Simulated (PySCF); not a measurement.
# Changing the system itself: LiTc (quintet)

One physical setting of the base script is moved in each run, with the edits that it forces.

Computed with PySCF 2.14.0. Level: method and basis as typed in the scripts.

7 further runs of the same task are left out: 1 for a known fault of the program, 6 that didn't finish.

## Step 1: Starting geometry

LiTc (quintet): 2 atoms, charge 0, spin multiplicity 5.

Bond lengths: Li1–Tc2 2.525 Å.

## Step 2: The run that the others are compared with

Contents of input.py:

```python
from pyscf import gto, scf

mol = gto.M(
    atom='Li 0 0 0; Tc 0 0 2.525',
    basis='x2c-tzvpall',
    charge=0,
    spin=4,
    verbose=4,
)
mf = scf.UHF(mol)
mf = mf.sfx2c1e()
mf = mf.newton()
mf.kernel()
mf.stability(internal=True, external=True)
mf.dip_moment()
print('orbital energies (hartree):', [e[max(0, n-3):n+3].round(4) for e, n in zip(mf.mo_energy, mol.nelec)])
```

Command:

```console
$ python input.py
```

The log of this run is left out.

Base result: E(SCF) = -4290.514481 Eh, 5 macro-iterations, ⟨S²⟩ = 6.444, μ = 1.19 D, internal unstable; real -> complex stable; UHF/UKS -> GHF/GKS stable.

⟨S²⟩ = 6.44 against 6.00 for a pure state: the determinant is spin-contaminated. The bond length is a typed value, not an optimised one. No search for the lowest state was made; open d or f shells can end in a higher solution. A lower solution of the same kind exists, so this energy is an upper bound. The quintet is typed in the script; nothing here shows that it is the ground state.

## Step 3: Charge +1 (sextet)

Edit 1 changes charge: 0 → 1; spin (2S): 4 → 5.

Changes to input.py since step 2:

```diff
@@ -5,4 +5,4 @@
     basis='x2c-tzvpall',
-    charge=0,
-    spin=4,
+    charge=1,
+    spin=5,
     verbose=4,
```

Command:

```console
$ python input.py
```

The log of the run:

```text
PySCF version 2.14.0

[INPUT] verbose = 4
[INPUT] num. atoms = 2
[INPUT] num. electrons = 45
[INPUT] charge = 1
[INPUT] spin (= nelec alpha-beta = 2S) = 5
[INPUT] symmetry False subgroup None
[INPUT] Mole.unit = angstrom
[INPUT] Symbol           X                Y                Z      unit          X                Y                Z       unit  Magmom
[INPUT]  1 Li     0.000000000000   0.000000000000   0.000000000000 AA    0.000000000000   0.000000000000   0.000000000000 Bohr   0.0
[INPUT]  2 Tc     0.000000000000   0.000000000000   2.525000000000 AA    0.000000000000   0.000000000000   4.771558464527 Bohr   0.0

nuclear repulsion = 27.0351921618535
number of shells = 6
number of NR pGTOs = 167
number of NR cGTOs = 77
basis = x2c-tzvpall
ecp = {}

******** <class 'pyscf.soscf.newton_ah.SecondOrdersfX2C1eUHF'> ********
method = SecondOrdersfX2C1eUHF
initial guess = minao
damping factor = 0
level_shift factor = 0
DIIS = <class 'pyscf.scf.diis.CDIIS'>
diis_start_cycle = 1
diis_space = 8
diis_damp = 0
SCF conv_tol = 1e-09
SCF conv_tol_grad = None
SCF max_cycles = 50
direct_scf = True
direct_scf_tol = 1e-13
number electrons alpha = 25  beta = 20

******** <class 'pyscf.x2c.sfx2c1e.SpinFreeX2CHelper'> ********
approx = 1e
xuncontract = 1
******** <class 'pyscf.x2c.sfx2c1e.sfX2C1eUHF'> Newton solver flags ********
SCF tol = 1e-09
conv_tol_grad = None
max. SCF cycles = 50
direct_scf = True
direct_scf_tol = 1e-13
max_cycle_inner = 12
max_stepsize = 0.05
ah_start_tol = 1e+09
ah_level_shift = 0
ah_conv_tol = 1e-12
ah_lindep = 1e-14
ah_start_cycle = 1
ah_max_cycle = 40
ah_grad_trust_region = 2.5
kf_interval = 4
kf_trust_region = 5
canonicalization = True
Set conv_tol_grad to 3.16228e-05
[... the frontier-level lines of each cycle are left out ...]

Initial guess E= -4288.36815599159  |g|= 1.79499
macro= 0  E= -4289.73525450343  delta_E= -1.3671  |g|= 1.28719  3 KF 15 JK
macro= 1  E= -4290.25138247403  delta_E= -0.516128  |g|= 0.410822  3 KF 16 JK
macro= 2  E= -4290.35349944092  delta_E= -0.102117  |g|= 0.129199  3 KF 19 JK
macro= 3  E= -4290.36700827529  delta_E= -0.0135088  |g|= 4.34429e-05  5 KF 20 JK
macro= 4  E= -4290.36700827529  delta_E= 0  |g|= 1.17887e-05  1 KF 2 JK
Canonicalize SCF orbitals
macro X = 5  E=-4290.36700827529  |g|= 1.17887e-05  total 16 KF 78 JK
converged SCF energy = -4290.36700827529  <S^2> = 8.9321606  2S+1 = 6.060416
uhf_internal: lowest eigs of H = [0.07401139 0.07401395 0.12487782]
<class 'pyscf.soscf.newton_ah.SecondOrdersfX2C1eUHF'> wavefunction is stable in the internal stability analysis
uhf_real2complex: lowest eigs of H = [0.07161912 0.07164005 0.08168698]
<class 'pyscf.soscf.newton_ah.SecondOrdersfX2C1eUHF'> wavefunction is stable in the real -> complex stability analysis
uhf_external: lowest eigs of H = [3.00492601e-05 2.86887182e-02 4.40258290e-02]
<class 'pyscf.soscf.newton_ah.SecondOrdersfX2C1eUHF'> wavefunction is stable in the UHF/UKS -> GHF/GKS stability analysis
Dipole moment(X, Y, Z, Debye):  0.00000, -0.00000,  6.17047
orbital energies (hartree): [array([-0.6975, -0.6936, -0.4698, -0.1483, -0.1365, -0.1365]), array([-2.0778, -2.0778, -0.4456, -0.1315, -0.1239, -0.1239])]
```

It took 15 s on 1 thread, shared host.

Result: E(SCF) = -4290.367008 Eh (+4.0129 eV from the base), 5 macro-iterations, ⟨S²⟩ = 8.932, internal stable; real -> complex stable; UHF/UKS -> GHF/GKS stable.

The dipole of an ion depends on the origin.

## Step 4: Singlet

Edit 2 changes spin (2S): 4 → 0.

Changes to input.py since step 2:

```diff
@@ -6,3 +6,3 @@
     charge=0,
-    spin=4,
+    spin=0,
     verbose=4,
```

Command:

```console
$ python input.py
```

The log of the run:

```text
[... 4 set-up lines left out, the same as in an earlier log ...]
[INPUT] num. electrons = 46
[INPUT] charge = 0
[INPUT] spin (= nelec alpha-beta = 2S) = 0
[... 27 set-up lines left out, the same as in an earlier log ...]
number electrons alpha = 23  beta = 23
[... 23 set-up lines left out, the same as in an earlier log ...]
[... the frontier-level lines of each cycle are left out ...]
Initial guess E= -4288.66700068012  |g|= 1.72594
macro= 0  E= -4290.19988867189  delta_E= -1.53289  |g|= 0.66942  3 KF 15 JK
macro= 1  E= -4290.31440492838  delta_E= -0.114516  |g|= 0.0727356  4 KF 23 JK
macro= 2  E= -4290.37682763122  delta_E= -0.0624227  |g|= 0.129299  4 KF 20 JK
macro= 3  E= -4290.39419992262  delta_E= -0.0173723  |g|= 0.0747845  3 KF 20 JK
macro= 4  E= -4290.4095662405  delta_E= -0.0153663  |g|= 0.0200027  3 KF 13 JK
macro= 5  E= -4290.43158434093  delta_E= -0.0220181  |g|= 0.121505  4 KF 23 JK
macro= 6  E= -4290.43673163066  delta_E= -0.00514729  |g|= 0.00464561  4 KF 26 JK
macro= 7  E= -4290.43687098854  delta_E= -0.000139358  |g|= 0.00446238  4 KF 23 JK
macro= 8  E= -4290.43789551967  delta_E= -0.00102453  |g|= 0.0110022  4 KF 21 JK
macro= 9  E= -4290.43830344268  delta_E= -0.000407923  |g|= 0.0077446  3 KF 15 JK
macro= 10  E= -4290.43879099681  delta_E= -0.000487554  |g|= 0.00788219  4 KF 23 JK
macro= 11  E= -4290.43901933186  delta_E= -0.000228335  |g|= 0.00474335  4 KF 24 JK
macro= 12  E= -4290.43906781153  delta_E= -4.84797e-05  |g|= 0.00354376  3 KF 16 JK
macro= 13  E= -4290.43914128512  delta_E= -7.34736e-05  |g|= 0.000993465  4 KF 25 JK
macro= 14  E= -4290.43914463289  delta_E= -3.34777e-06  |g|= 0.000116061  4 KF 34 JK
macro= 15  E= -4290.4391447061  delta_E= -7.32134e-08  |g|= 3.65624e-05  2 KF 16 JK
macro= 16  E= -4290.4391447061  delta_E= 0  |g|= 1.24319e-05  1 KF 2 JK
Canonicalize SCF orbitals
macro X = 17  E=-4290.4391447061  |g|= 1.24319e-05  total 59 KF 357 JK
converged SCF energy = -4290.4391447061  <S^2> = 2.0086815  2S+1 = 3.0057821
uhf_internal: lowest eigs of H = [0.00142435 0.00153512 0.00683519]
<class 'pyscf.soscf.newton_ah.SecondOrdersfX2C1eUHF'> wavefunction is stable in the internal stability analysis
uhf_real2complex: lowest eigs of H = [0.01764713 0.01779408 0.01862048]
<class 'pyscf.soscf.newton_ah.SecondOrdersfX2C1eUHF'> wavefunction is stable in the real -> complex stability analysis
uhf_external: lowest eigs of H = [-0.07089557 -0.00331802 -0.00237974]
<class 'pyscf.soscf.newton_ah.SecondOrdersfX2C1eUHF'> wavefunction has an UHF/UKS -> GHF/GKS instability
Dipole moment(X, Y, Z, Debye): -0.00008, -0.00010, -2.40168
orbital energies (hartree): [array([-0.3462, -0.3071, -0.2   ,  0.0114,  0.0445,  0.0449]), array([-0.3462, -0.3071, -0.2   ,  0.0114,  0.0445,  0.0449])]
```

It took 33 s on 1 thread, shared host.

Outcome: E(SCF) = -4290.439145 Eh (+2.0500 eV from the base), ⟨S²⟩ = 2.009, μ = 2.40 D, internal stable; real -> complex stable; UHF/UKS -> GHF/GKS unstable.

⟨S²⟩ = 2.01 against 0.00 for a pure state: the determinant is spin-contaminated. This is not the lowest spin state: the same input with spin=4 ends 2.05 eV lower.

## Step 5: Comparison

```csv
run,E(SCF) (hartree),from base (eV),cycles,"gap, α spin (eV)",SCF dipole (D),after the SCF
base,-4290.514481,0,5 macro,6.99,1.19,unstable: internal
charge +1 (sextet),-4290.367008,+4.0129,5 macro,8.75,n/a,stable
singlet,-4290.439145,+2.0500,17 macro,5.75,2.40,unstable: UHF/UKS -> GHF/GKS
```

What this shows: At the SCF level, going to the sextet with one electron fewer costs 4.01 eV at fixed geometry, which need not be the lowest ionisation. The singlet solution found lies 2.05 eV above the base quintet at this geometry and level.
